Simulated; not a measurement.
# 96-atom supercell of baddeleyite HfO2 with displaced atoms, uniaxial strain +3.5 %, part 2 of 2

PAW. The steps go on from the part before.

## (3) r²SCAN on the same atoms

Input file in.yaml:

```yaml
crystal:
  lattice:
    - [10.192033, 0.000000, -0.028122]
    - [0.000000, 10.353053, 0.000000]
    - [-1.791224, 0.000000, 10.762215]
  atoms:
    - { symbol: Hf, position: [0.137089, 0.015753, 0.105811] }
    - { symbol: Hf, position: [0.150782, 0.019043, 0.589613] }
    - { symbol: Hf, position: [0.140240, 0.497631, 0.090246] }
    - { symbol: Hf, position: [0.127556, 0.520181, 0.611679] }
    - { symbol: Hf, position: [0.624672, 0.036045, 0.082746] }
    - { symbol: Hf, position: [0.645985, 0.020430, 0.607549] }
    - { symbol: Hf, position: [0.638733, 0.533088, 0.110560] }
    - { symbol: Hf, position: [0.645553, 0.528891, 0.606651] }
    - { symbol: Hf, position: [0.359453, 0.284620, 0.155218] }
    - { symbol: Hf, position: [0.357519, 0.269847, 0.648424] }
    - { symbol: Hf, position: [0.359552, 0.774761, 0.141061] }
    - { symbol: Hf, position: [0.353157, 0.773525, 0.655219] }
    - { symbol: Hf, position: [0.868480, 0.269240, 0.170103] }
    - { symbol: Hf, position: [0.849846, 0.283824, 0.647723] }
    - { symbol: Hf, position: [0.858855, 0.767135, 0.146758] }
    - { symbol: Hf, position: [0.866511, 0.752376, 0.653909] }
    - { symbol: Hf, position: [0.360407, 0.481662, 0.397914] }
    - { symbol: Hf, position: [0.353382, 0.483039, 0.890252] }
    - { symbol: Hf, position: [0.349631, 0.979557, 0.398761] }
    - { symbol: Hf, position: [0.360468, 0.982636, 0.897455] }
    - { symbol: Hf, position: [0.861272, 0.470049, 0.409045] }
    - { symbol: Hf, position: [0.856517, 0.483939, 0.901417] }
    - { symbol: Hf, position: [0.854024, 0.980239, 0.403470] }
    - { symbol: Hf, position: [0.874208, 0.979614, 0.901527] }
    - { symbol: Hf, position: [0.142090, 0.242524, 0.346513] }
    - { symbol: Hf, position: [0.154549, 0.235551, 0.853487] }
    - { symbol: Hf, position: [0.130589, 0.741162, 0.364193] }
    - { symbol: Hf, position: [0.136997, 0.732961, 0.862835] }
    - { symbol: Hf, position: [0.632437, 0.223765, 0.343936] }
    - { symbol: Hf, position: [0.657051, 0.229862, 0.854861] }
    - { symbol: Hf, position: [0.627467, 0.720732, 0.354856] }
    - { symbol: Hf, position: [0.652176, 0.729216, 0.871053] }
    - { symbol: O, position: [0.031644, 0.177371, 0.182963] }
    - { symbol: O, position: [0.037725, 0.155246, 0.665150] }
    - { symbol: O, position: [0.053422, 0.665458, 0.184526] }
    - { symbol: O, position: [0.032310, 0.664353, 0.669057] }
    - { symbol: O, position: [0.537416, 0.161338, 0.168083] }
    - { symbol: O, position: [0.543472, 0.175142, 0.672873] }
    - { symbol: O, position: [0.543943, 0.668157, 0.174600] }
    - { symbol: O, position: [0.557217, 0.667889, 0.658687] }
    - { symbol: O, position: [0.459789, 0.412380, 0.059217] }
    - { symbol: O, position: [0.464209, 0.426095, 0.577847] }
    - { symbol: O, position: [0.468080, 0.918683, 0.080149] }
    - { symbol: O, position: [0.456094, 0.917884, 0.568085] }
    - { symbol: O, position: [0.959348, 0.394804, 0.086128] }
    - { symbol: O, position: [0.963070, 0.406414, 0.570784] }
    - { symbol: O, position: [0.960367, 0.925589, 0.073366] }
    - { symbol: O, position: [0.978288, 0.916718, 0.587649] }
    - { symbol: O, position: [0.449447, 0.328288, 0.316732] }
    - { symbol: O, position: [0.466759, 0.327017, 0.824716] }
    - { symbol: O, position: [0.462522, 0.825878, 0.341162] }
    - { symbol: O, position: [0.471626, 0.829053, 0.840714] }
    - { symbol: O, position: [0.954327, 0.332459, 0.328703] }
    - { symbol: O, position: [0.950069, 0.332683, 0.830643] }
    - { symbol: O, position: [0.959931, 0.830122, 0.325499] }
    - { symbol: O, position: [0.956481, 0.805830, 0.831675] }
    - { symbol: O, position: [0.054347, 0.071103, 0.401286] }
    - { symbol: O, position: [0.050127, 0.085497, 0.929433] }
    - { symbol: O, position: [0.027199, 0.578535, 0.427078] }
    - { symbol: O, position: [0.017268, 0.576999, 0.922191] }
    - { symbol: O, position: [0.523880, 0.085698, 0.413866] }
    - { symbol: O, position: [0.529323, 0.095326, 0.929362] }
    - { symbol: O, position: [0.529216, 0.584674, 0.420683] }
    - { symbol: O, position: [0.528075, 0.603441, 0.932451] }
    - { symbol: O, position: [0.232561, 0.379827, 0.237414] }
    - { symbol: O, position: [0.234912, 0.384472, 0.748803] }
    - { symbol: O, position: [0.229361, 0.879342, 0.242305] }
    - { symbol: O, position: [0.231855, 0.871863, 0.744723] }
    - { symbol: O, position: [0.738115, 0.380832, 0.230296] }
    - { symbol: O, position: [0.742017, 0.372056, 0.742146] }
    - { symbol: O, position: [0.729036, 0.864574, 0.243162] }
    - { symbol: O, position: [0.721800, 0.882069, 0.740682] }
    - { symbol: O, position: [0.280634, 0.122658, 0.014909] }
    - { symbol: O, position: [0.270099, 0.127065, 0.516146] }
    - { symbol: O, position: [0.283190, 0.627480, 0.012275] }
    - { symbol: O, position: [0.284718, 0.629330, 0.499110] }
    - { symbol: O, position: [0.787913, 0.136143, 0.026226] }
    - { symbol: O, position: [0.756703, 0.127199, 0.514471] }
    - { symbol: O, position: [0.786475, 0.629325, 0.003829] }
    - { symbol: O, position: [0.774440, 0.624464, 0.503288] }
    - { symbol: O, position: [0.263099, 0.125121, 0.259472] }
    - { symbol: O, position: [0.280632, 0.114995, 0.771432] }
    - { symbol: O, position: [0.274648, 0.617595, 0.262931] }
    - { symbol: O, position: [0.260288, 0.612522, 0.771982] }
    - { symbol: O, position: [0.779620, 0.124939, 0.265149] }
    - { symbol: O, position: [0.768018, 0.125797, 0.747613] }
    - { symbol: O, position: [0.778236, 0.631145, 0.276922] }
    - { symbol: O, position: [0.790468, 0.628601, 0.761088] }
    - { symbol: O, position: [0.227791, 0.369212, 0.475241] }
    - { symbol: O, position: [0.225071, 0.371547, 0.980773] }
    - { symbol: O, position: [0.231479, 0.861662, 0.498662] }
    - { symbol: O, position: [0.200960, 0.865772, 0.987849] }
    - { symbol: O, position: [0.730639, 0.368224, 0.480099] }
    - { symbol: O, position: [0.723039, 0.384325, 0.982178] }
    - { symbol: O, position: [0.740766, 0.874861, 0.489635] }
    - { symbol: O, position: [0.717577, 0.862547, 0.991238] }
  symmetry: { detect: false }
kpoints:
  mp_grid: { grid: [1, 1, 1], shift: [0.25, 0.25, 0.25] }
hamiltonian:
  xc: r2scan
scf:
  occupations: { method: fermi_dirac, width: 0.01 }
output:
  forces: true
  eigenvalues: true
  populations: true
  eigenstates: { kpoints: [[0.25, 0.25, 0.25]], e_range: [-6.0, 6.0], localisation: true }
```

Run with:

```console
> dft run in.yaml --threads 4 --pin off --max-ram 42750MiB --runs-dir r --events-out ev --progress --plain --backend cuda --devices 0, --max-vram 37GiB
```

Log:

```text
Pseudopotentials: kind: paw
Functional definition: r2SCAN
  parameter k0 = 0.174
  parameter k1 = 0.065
  parameter a1 = 4.9479
  exchange = r2scan_x(k0 = k0, k1 = k1, a1 = a1)
  correlation = r2scan_c
Crystal: 96 atoms, lattice volume = 1135.093 Å³
Basis set: ecut = 500 eV, 28811 PW (Γ), exchange–correlation on 300×320×320 points (64 copies of the dense FFT grid, shifted against one another)
Bands: 730, of which v1, the nominal top of the filled ones, is band 608 counted from 1 (607 counted from 0)
Symmetry: 1 space group operations
k-points: 1
Non-local potential: Hf, projectors of the file, l = 0: 3, l = 1: 2, l = 2: 2, l = 3: 3
Non-local potential: O, projectors of the file, l = 0: 2, l = 1: 2, l = 2: 1
PAW form: soft (Blöchl's): semilocal exchange-correlation on the pseudo side does not see the compensation charge
PAW frozen core: Hf, regenerated for the run's functional (the file was generated under x = pbe(κ = 0.804, μ = 0.2195149727645171), c = pbe(β = 0.06672455060314922))
PAW frozen core: O, regenerated for the run's functional (the file was generated under x = pbe(κ = 0.804, μ = 0.2195149727645171), c = pbe(β = 0.06672455060314922))
PAW one-centre angular grid: Hf, 974 points (default); XC on 160 Gauss nodes
PAW one-centre angular grid: O, 302 points (default); XC on 160 Gauss nodes
Initial density: superposition of atomic densities (neutral atoms: chi_scale 0, normalization atom), corrected by the library's trained network
Initial wavefunctions: pseudopotential atomic-orbital guess
Functional: x = r2scan, c = r2scan; τ floored in thin density (d = 2e-4 eV/Å³)
SCF iter   1: F=—  HF=-540024.084997 eV  |F-HF|=—  |Δ(HF+E_count)|=         —  Δρ=1.12e-2  dr2=1.28e0  dr2_τ=6.75e0  ethr=1.77e-3  ⟨swp⟩=6.0  Hψ=2244  notcnv=0  defer=105
preconditioner: auto → Resta (q_TF=auto, 2.760 Å⁻¹)  ε∞=4.9  [insulator: Δε(μ)=3.804 eV  Ē_g=18.925 eV  σ=0.010 eV  W_gap=1.00  n_scr=416 (ndim 8)  ℏωp=37.4 eV  f_vac=0.086  D(μ)=0.00/eV (n_scr^D=0)  ε∞_Penn≈4.9]
SCF iter   2: F=—  HF=-540025.613984 eV  |F-HF|=—  |Δ(HF+E_count)|=    1.53e0  Δρ=5.75e-3  dr2=2.89e-1  dr2_τ=4.77e-2  ethr=1.05e-4  ⟨swp⟩=2.0  Hψ=1457  notcnv=0  defer=113
SCF iter   3: F=—  HF=-540025.597215 eV  |F-HF|=—  |Δ(HF+E_count)|=   1.68e-2  Δρ=3.52e-3  dr2=6.68e-2  dr2_τ=1.32e-2  ethr=2.38e-5  ⟨swp⟩=4.0  Hψ=1037  notcnv=0  defer=113
SCF iter   4: F=—  HF=-540025.602698 eV  |F-HF|=—  |Δ(HF+E_count)|=   5.48e-3  Δρ=8.84e-4  dr2=8.61e-3  dr2_τ=1.46e-3  ethr=5.49e-6  ⟨swp⟩=4.0  Hψ=1038  notcnv=0  defer=113
SCF iter   5: F=—  HF=-540025.592289 eV  |F-HF|=—  |Δ(HF+E_count)|=   1.04e-2  Δρ=2.53e-4  dr2=5.05e-4  dr2_τ=8.58e-5  ethr=7.08e-7  ⟨swp⟩=2.0  Hψ=1202  notcnv=0  defer=113
SCF iter   6: F=—  HF=-540025.592324 eV  |F-HF|=—  |Δ(HF+E_count)|=   3.50e-5  Δρ=1.11e-4  dr2=1.36e-4  dr2_τ=1.81e-5  ethr=4.15e-8  ⟨swp⟩=2.0  Hψ=1225  notcnv=0  defer=113
SCF iter   7: F=—  HF=-540025.597330 eV  |F-HF|=—  |Δ(HF+E_count)|=   5.01e-3  Δρ=3.14e-5  dr2=1.17e-5  dr2_τ=1.69e-6  ethr=1.12e-8  ⟨swp⟩=2.0  Hψ=1338  notcnv=0  defer=113
SCF iter   8: F=—  HF=-540025.597330 eV  |F-HF|=—  |Δ(HF+E_count)|=   1.96e-8  Δρ=1.55e-5  dr2=2.86e-6  dr2_τ=2.91e-7  ethr=9.58e-10  ⟨swp⟩=3.0  Hψ=1230  notcnv=0  defer=113
SCF iter   9: F=—  HF=-540025.597330 eV  |F-HF|=—  |Δ(HF+E_count)|=   9.15e-8  Δρ=6.51e-6  dr2=5.52e-7  dr2_τ=5.17e-8  ethr=2.36e-10  ⟨swp⟩=2.0  Hψ=1225  notcnv=0  defer=113
SCF iter  10: F=-540025.597330 eV  HF=-540025.597330 eV  |F-HF|=8.85e-9  |Δ(HF+E_count)|=   9.78e-9  Δρ=2.21e-6  dr2=6.16e-8  dr2_τ=1.17e-8  ethr=8.22e-12  ⟨swp⟩=8.0  Hψ=3408  notcnv=0
SCF 1 converged in 10 iterations: F = -540025.597330 eV  dr2 = 6.16e-8
NSCF: frozen V_eff on 1 k-points
SCF converged after 10 iterations
Free energy (F): -540025.597330 eV
Harris-Foulkes:  -540025.597330 eV  (|F-HF|=8.85e-9)
Internal energy: -540025.597330 eV  (E = F + TS)
E sigma→0 (E₀):  -540025.597330 eV
Fermi energy:    15.769955 eV
--- Per-component energies (eV) ---
  E_band       = -1452.695969
  E_kinetic    = 24800.422538
  E_local      = -201941.764067  (includes V_loc(G=0)·N_el)
  E_nonlocal   = -36866.540012
  E_hartree    = 92335.409291
  E_xc         = -13786.130576
  E_vxc        = -16167.439516  (∫ρ·V_xc dr)
  E_paw        = -232703.355993  (= ΣΔE_a)
  E_vpaw       = 43162.079516  (= ΣTr[D̂ρ^β])
  E_aug_tail   = 0.066354  (compensation charges beyond the density's cutoff)
  E_vtau       = 889.658280  (kinetic-family band-sum trace: ∫τ·v_τ [+ j·A + Jᵃ·Aᵃ] dr)
  E_ewald      = -171871.949345
  E_core_change = 8.244480  (= ΣΔE_core)
  E_smearing   = -0.000000  (= −TS)
  E_closure    = -0.000000  (closes the sum)
  Σ components = -540025.597330   (vs F -540025.597330, Δ=0.00e0)
--- Forces (eV/Å), atoms counted from 1 ---
  atom   1  Hf     0.05623607     2.66701101     1.32881477
  atom   2  Hf    -5.24917668    -0.28750130     2.41967812
  atom   3  Hf    -3.14048182     3.96766441     2.57439672
  atom   4  Hf     1.44580610    -0.07028295    -2.82408789
  atom   5  Hf     3.08229756    -2.53811759     4.08251982
  atom   6  Hf    -2.44465426    -1.04848558    -0.66437229
  atom   7  Hf     0.91601246    -3.50893127    -1.72786468
  atom   8  Hf    -1.19775982    -1.98811919    -1.54654178
  atom   9  Hf     2.29387142    -3.76592681    -3.72816917
  atom  10  Hf     3.56625203     0.64693785    -0.15291828
  atom  11  Hf    -0.13663662    -1.52084466     2.52833411
  atom  12  Hf     4.14526467    -1.12917321    -1.66793068
  atom  13  Hf    -2.03896541    -1.54138973    -4.27961805
  atom  14  Hf     3.50650356    -5.25651336    -1.21758492
  atom  15  Hf     0.95459442     0.46553563     2.52381382
  atom  16  Hf    -1.58189493     4.67815917    -2.95394921
  atom  17  Hf    -0.13146528     1.78196789    -0.21656363
  atom  18  Hf     4.42187202    -0.71196169     2.10218886
  atom  19  Hf     2.79243604     0.09494577    -0.95660496
  atom  20  Hf     0.20339447    -1.06724548     0.60793337
  atom  21  Hf     0.33515807     2.83015643    -4.43239238
  atom  22  Hf    -0.72424548    -3.03867007    -0.74574211
  atom  23  Hf     2.41171846    -0.20269917    -1.51887934
  atom  24  Hf    -0.13931993     0.23918069    -1.06691903
  atom  25  Hf    -1.86037185    -2.98543208     0.65659748
  atom  26  Hf    -3.59899203    -2.81069036    -0.95145718
  atom  27  Hf     0.61217165    -4.10546803    -2.46596826
  atom  28  Hf    -0.35477118    -1.84747308    -0.46371241
  atom  29  Hf    -0.12030565    -0.73424013     1.18887267
  atom  30  Hf    -2.32614428     1.79868926     0.22187938
  atom  31  Hf     2.16916322     2.67081335     0.64374508
  atom  32  Hf    -1.52680817     0.41798925    -3.75328538
  atom  33  O      2.98933109    -2.71961370    -1.18362138
  atom  34  O      0.23344098     1.76938655     0.98754056
  atom  35  O     -2.08197390     0.13476009    -1.73459489
  atom  36  O      1.62450556    -0.83121773     0.60040319
  atom  37  O     -1.59759758     2.14572752     1.25584764
  atom  38  O     -1.39650342    -0.32610834    -0.22434052
  atom  39  O     -2.48932200     1.21678530     0.03003620
  atom  40  O     -2.90915595     2.38751567     2.04049322
  atom  41  O      0.69195212     0.44801861     2.11219393
  atom  42  O     -0.16999063    -1.25802848     0.53598148
  atom  43  O     -1.74583666    -0.96323043    -0.67841208
  atom  44  O      0.36425743    -0.26344716     2.10876050
  atom  45  O      3.54749586     3.97926656    -2.11234420
  atom  46  O      1.70508011     0.66113810     2.05533866
  atom  47  O     -0.42141376    -1.13555146     0.37538418
  atom  48  O     -0.56760860    -0.69153116    -1.01688727
  atom  49  O      2.98990587     0.39081675     2.16525859
  atom  50  O     -0.05838803     0.81794031    -0.09973213
  atom  51  O     -0.81648858     0.92801453    -1.58407847
  atom  52  O     -0.76579576     0.76370805    -1.30946187
  atom  53  O      3.02625972    -0.02968409     3.15281110
  atom  54  O      3.65638851    -1.23402235    -0.14454326
  atom  55  O      0.25203634     0.87556907     0.40437858
  atom  56  O     -0.29261516     2.70011807     1.17324436
  atom  57  O     -1.04274587    -0.31228129     1.58796514
  atom  58  O     -1.62732061    -0.39144125    -1.05687972
  atom  59  O      1.75396874     1.03476144     1.45802976
  atom  60  O      4.75758705     1.59884215     1.24395097
  atom  61  O     -0.04168501     0.07596083     0.10317501
  atom  62  O      0.12866073     0.33973744    -2.54871638
  atom  63  O      0.56181814    -1.50119562     0.66369194
  atom  64  O      0.46958826    -1.04045760    -0.09375684
  atom  65  O     -2.57396451     0.87009523    -0.88184480
  atom  66  O     -1.62582768    -1.31535014    -2.15414665
  atom  67  O     -0.39897075     0.15958599    -0.49091376
  atom  68  O     -1.08013578     0.58002818     0.43614867
  atom  69  O     -4.31339622     2.30357564     1.27831017
  atom  70  O     -4.73997753     3.61097658    -0.03162491
  atom  71  O     -0.42426586     1.93720569    -0.73459502
  atom  72  O      0.74023084    -0.03074579     0.75826684
  atom  73  O      0.05299735     0.64510065     0.06185933
  atom  74  O      2.88272852     1.88390757    -0.74621367
  atom  75  O     -1.21727711    -0.02390603    -0.26812994
  atom  76  O     -1.76263970     0.41552364     3.03299784
  atom  77  O     -0.87771815    -1.34263430    -3.14528347
  atom  78  O      2.10578893     1.09534152    -1.17246120
  atom  79  O     -1.12397287     0.46758694     2.29570780
  atom  80  O     -0.20024240     0.21733999     2.17603331
  atom  81  O      1.39097200    -0.39763415    -0.02851721
  atom  82  O      0.28729608     1.07288083    -1.30303629
  atom  83  O      1.28804403     0.01221845    -0.51067410
  atom  84  O      0.43862897     1.97510805    -2.00563849
  atom  85  O     -1.17601023    -1.19313484     1.40905364
  atom  86  O      1.66063962    -0.97752800     2.60182015
  atom  87  O      0.58608124    -1.99823346    -2.26151112
  atom  88  O     -1.46124781    -2.40342107     0.79942418
  atom  89  O     -0.65202204     0.48443851     2.44336883
  atom  90  O     -0.71573772     0.08111288     0.75988842
  atom  91  O     -1.09643110     0.80858869    -0.02566758
  atom  92  O      1.92561403     1.06030969     1.20315199
  atom  93  O     -2.46802240    -1.09722931     1.12945909
  atom  94  O     -1.48829743    -0.94385520    -0.31708385
  atom  95  O     -2.24740550    -1.53807994     1.10684892
  atom  96  O      1.21609613     1.91073272     0.77364842
  max |Σ_I F_I| component: 1.49e-4 eV/Å
--- Band table (eV) ---
  k-point 0: bands = [... 596 lower levels ..., "13.0882", "13.1541", "13.1914", "13.2469", "13.2719", "13.3260", "13.3848", "13.4406", "13.4983", "13.6177", "13.7567", "13.9537", "17.5862", "17.7275", "17.8403", "17.9289", "17.9939", "18.0715", "18.1080", "18.1602", "18.1882", "18.2994", "18.3241", "18.3757", ... 110 higher levels ...]
--- Löwdin populations: 96 sites ---
  site symbol       q [e]
     0     Hf     24.4590
     1     Hf     24.5731
     2     Hf     24.4671
     3     Hf     24.4718
     4     Hf     24.5349
     5     Hf     24.4759
     6     Hf     24.4749
     7     Hf     24.5661
     8     Hf     24.5329
     9     Hf     24.4727
    10     Hf     24.4335
    11     Hf     24.4538
    12     Hf     24.6064
    13     Hf     24.5205
    14     Hf     24.4684
    15     Hf     24.5014
    16     Hf     24.5198
    17     Hf     24.5176
    18     Hf     24.4966
    19     Hf     24.4927
    20     Hf     24.5476
    21     Hf     24.5823
    22     Hf     24.4511
    23     Hf     24.4261
    24     Hf     24.5055
    25     Hf     24.4656
    26     Hf     24.4684
    27     Hf     24.4957
    28     Hf     24.4709
    29     Hf     24.4735
    30     Hf     24.5091
    31     Hf     24.5380
    32      O      6.6706
    33      O      6.7669
    34      O      6.7510
    35      O      6.6215
    36      O      6.6508
    37      O      6.7117
    38      O      6.6268
    39      O      6.6596
    40      O      6.7039
    41      O      6.7213
    42      O      6.6707
    43      O      6.7066
    44      O      6.6866
    45      O      6.6372
    46      O      6.6520
    47      O      6.7562
    48      O      6.6564
    49      O      6.7164
    50      O      6.6891
    51      O      6.7151
    52      O      6.6465
    53      O      6.7376
    54      O      6.6583
    55      O      6.6628
    56      O      6.7480
    57      O      6.6805
    58      O      6.6954
    59      O      6.6744
    60      O      6.6984
    61      O      6.6148
    62      O      6.6525
    63      O      6.6945
    64      O      6.6611
    65      O      6.6997
    66      O      6.7113
    67      O      6.7020
    68      O      6.7331
    69      O      6.6502
    70      O      6.7604
    71      O      6.7571
    72      O      6.7471
    73      O      6.6879
    74      O      6.7265
    75      O      6.7371
    76      O      6.7426
    77      O      6.7057
    78      O      6.6882
    79      O      6.7162
    80      O      6.7290
    81      O      6.6947
    82      O      6.7586
    83      O      6.7128
    84      O      6.7270
    85      O      6.6980
    86      O      6.7307
    87      O      6.6960
    88      O      6.7293
    89      O      6.6687
    90      O      6.6787
    91      O      6.6965
    92      O      6.7204
    93      O      6.7351
    94      O      6.7110
    95      O      6.7040
  spilling = 0.002694 (of n_electrons = 1216.000000)
```

Wall time 9.6 s (1 × NVIDIA H100 80GB HBM3 with 4 threads of AMD EPYC 7R13, shared host); peak host memory 3.4 GiB.

Spacing of the frontier levels at the single k point (¼, ¼, ¼): 3.63 eV (13.954 to 17.586 eV).

The states next to the gap (eigenstates.tsv), from the top filled level:

| level (eV) | spin | filling | atoms sharing it | main element | its share | largest atom |
| --- | --- | --- | --- | --- | --- | --- |
| -0.34 | both | 2.00 | 11.2 | O | 0.95 | O35 (0.17) |
| -0.20 | both | 2.00 | 4.1 | O | 0.96 | O34 (0.36) |
| 0.00 | both | 2.00 | 4.0 | O | 0.92 | O83 (0.36) |
| 3.63 | both | 0.00 | 22.8 | Hf | 0.62 | Hf24 (0.15) |
| 3.77 | both | 0.00 | 24.4 | Hf | 0.62 | Hf24 (0.11) |
| 3.89 | both | 0.00 | 26.2 | Hf | 0.63 | Hf24 (0.15) |
| 3.98 | both | 0.00 | 33.1 | Hf | 0.62 | – |
| 4.04 | both | 0.00 | 27.4 | Hf | 0.62 | Hf3 (0.11) |

Forces on the displaced atoms, rms: Hf 4.03, O 2.74 eV/Å; the largest is 6.43 eV/Å.

Against PBE, the force components have a slope of 1.015 and differ by 0.076 eV/Å rms.

## (4) Outcome

The summary covers parts 1 to 2.

| level | time | top filled to lowest empty (eV) | force change (eV/Å rms) |
| --- | --- | --- | --- |
| PBE | 6.3 s (GPU) | 3.22 | 0 |
| r²SCAN | 9.6 s (GPU) | 3.63 | 0.076 |

**Reading.** r²SCAN forces are 2 % stiffer than those of PBE by the slope, and differ by 0.08 eV/Å rms. With one k point the spacing samples only the states that fold onto it, so it can exceed the gap over the zone.
